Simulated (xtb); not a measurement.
**C2H5FOSi (SMILES F[SiH]1CCO1) at GFN1-xTB**

Wanted: a geometry optimisation of C2H5FOSi. 

The results are computed with xtb 6.7.1.

1 further run of the same task is left out (set aside as unsound or not needed).

## 1. The structure to begin with

The species is C2H5FOSi (10 atoms), meant as a singlet with charge 0. As SMILES, `F[SiH]1CCO1`. All atoms were displaced at random from a relaxed shape. The run starts from this shape.

Bond lengths: F1–Si2 1.657 Å, Si2–C3 1.900 Å, C3–C4 1.548 Å, Si2–O5 1.578 Å, C4–O5 1.526 Å, Si2–H6 1.476 Å, C3–H7 1.053 Å, C3–H8 1.136 Å, C4–H9 1.122 Å, C4–H10 1.127 Å. Some angles: F1–Si2–C3 120.6°, F1–Si2–O5 111.6°, C3–Si2–O5 85.5°, Si2–C3–C4 80.6°, C3–C4–O5 101.1°, Si2–O5–C4 92.8°, F1–Si2–H6 101.1°, C3–Si2–H6 123.3°, O5–Si2–H6 114.6°, Si2–C3–H7 115.8°.

## 2. A structure relaxation at GFN1-xTB

detailed.inp reads:

```
$opt
   hessian=lindh
$end
```

mol.coord reads:

```
$coord
     -4.301640269269      1.432034457241      1.666266010389  f
     -1.287734970365      1.659897633349      0.848354749128  si
      0.897355347540     -1.177809601696      1.113785680593  c
      0.787203211735     -0.932107410972     -1.798773606248  c
     -0.922998931051      1.369616803345     -2.097142464065  o
     -0.648440622404      4.181585968572      1.852082780223  h
      0.064949886903     -2.849650304152      1.799340524085  h
      2.829959357933     -0.916743937578      2.012898473429  h
      0.248139937425     -2.675568733551     -2.878884367300  h
      2.670447575754     -0.330021770405     -2.591532612789  h
$end
```

Started as:

```console
$ xtb mol.coord -I detailed.inp -o normal --gfn 1 > mol.out 2> xtb.err
```

Output:

```text
* xtb version 6.7.1
[...]
          :  # basis functions                  36          :
[...]
          :  # electrons                        30          :
[...]
          :  Hamiltonian                  GFN1-xTB          :
[...]
          :  net charge                          0          :
          :  unpaired electrons                  0          :
[...]
   *** convergence criteria satisfied after 10 iterations ***
[...]
   *** GEOMETRY OPTIMIZATION CONVERGED AFTER 8 ITERATIONS ***
[...]
   *** convergence criteria satisfied after 3 iterations ***
[...]
         ::                     SUMMARY                     ::
         :::::::::::::::::::::::::::::::::::::::::::::::::::::
         :: total energy             -18.738369118144 Eh    ::
         :: gradient norm              0.000711927746 Eh/a0 ::
         :: HOMO-LUMO gap              6.838218847034 eV    ::
         ::.................................................::
         :: SCC energy               -18.864169274224 Eh    ::
         :: -> electrostatic           0.049957067929 Eh    ::
         :: repulsion energy           0.128734991068 Eh    ::
         :: dispersion energy         -0.002934834988 Eh    ::
         :: halogen bond corr.         0.000000000000 Eh    ::
         :: add. restraining           0.000000000000 Eh    ::
         :: total charge              -0.000000000000 e     ::
         :::::::::::::::::::::::::::::::::::::::::::::::::::::
[...]
        15        2.0000           -0.4329085             -11.7800 (HOMO)
        16                         -0.1816086              -4.9418 (LUMO)
[...]
     #   Z sym  total        # sym  WBO       # sym  WBO       # sym  WBO
 ---------------------------------------------------------------------------
     1   9 f    1.336 --     2 si   1.274
     2  14 si   4.579 --     5 o    1.289     1 f    1.274     3 c    0.955
                             6 h    0.927
     3   6 c    3.958 --     4 c    0.987     8 h    0.965     7 h    0.958
                             2 si   0.955
     4   6 c    3.896 --     3 c    0.987    10 h    0.983     9 h    0.983
                             5 o    0.864
     5   8 o    2.253 --     2 si   1.289     4 c    0.864
     6   1 h    1.000 --     2 si   0.927
     7   1 h    1.002 --     3 c    0.958
     8   1 h    1.003 --     3 c    0.965
     9   1 h    1.015 --     4 c    0.983
    10   1 h    1.016 --     4 c    0.983
[...]
          | TOTAL ENERGY              -18.738369118144 Eh   |
          | GRADIENT NORM               0.000711927746 Eh/α |
          | HOMO-LUMO GAP               6.838218847034 eV   |
           -------------------------------------------------
[...]
```

Standard error:

```text
normal termination of xtb
```

Run time: 0.11 s. Hardware: 1 thread of Intel Xeon at 2.70GHz, shared host.

Steps, from the record of the run:

```
step  energy from the first frame kept (eV)
   0                                 0.0000
   1                                -0.3338
   2                                -0.4116
   3                                -0.4289
   4                                -0.4375
   5                                -0.4381
   6                                -0.4385
   7                                -0.4386
```

After the run. Bond lengths: F1–Si2 1.585 Å, Si2–C3 1.933 Å, C3–C4 1.546 Å, Si2–O5 1.655 Å, C4–O5 1.466 Å, Si2–H6 1.435 Å, C3–H7 1.093 Å, C3–H8 1.092 Å, C4–H9 1.093 Å, C4–H10 1.094 Å. Some angles: F1–Si2–C3 117.2°, F1–Si2–O5 115.1°, C3–Si2–O5 80.6°, Si2–C3–C4 82.6°, C3–C4–O5 101.3°, Si2–O5–C4 95.5°, F1–Si2–H6 104.6°, C3–Si2–H6 123.6°, O5–Si2–H6 114.8°, Si2–C3–H7 119.0°.

## 3. What came out

Level: GFN1-xTB.

| quantity | value |
| --- | --- |
| total energy at the end | -18.73837 Eh |
| dipole moment | 2.54 D |
| HOMO energy | -11.78 eV |
| LUMO energy | -4.94 eV |
| HOMO–LUMO gap | 6.84 eV |
| dispersion energy | -7.71 kJ/mol |

**Reading.** At the final geometry: Bond lengths: F1–Si2 1.585 Å, Si2–C3 1.933 Å, C3–C4 1.546 Å, Si2–O5 1.655 Å, C4–O5 1.466 Å, Si2–H6 1.435 Å, C3–H7 1.093 Å, C3–H8 1.092 Å, C4–H9 1.093 Å, C4–H10 1.094 Å. Some angles: F1–Si2–C3 117.2°, F1–Si2–O5 115.1°, C3–Si2–O5 80.6°, Si2–C3–C4 82.6°, C3–C4–O5 101.3°, Si2–O5–C4 95.5°, F1–Si2–H6 104.6°, C3–Si2–H6 123.6°, O5–Si2–H6 114.8°, Si2–C3–H7 119.0°. The optimisation took 8 steps and changed the energy by -0.439 eV. Mulliken charges run from -0.44 on O5 to +0.53 on Si2.
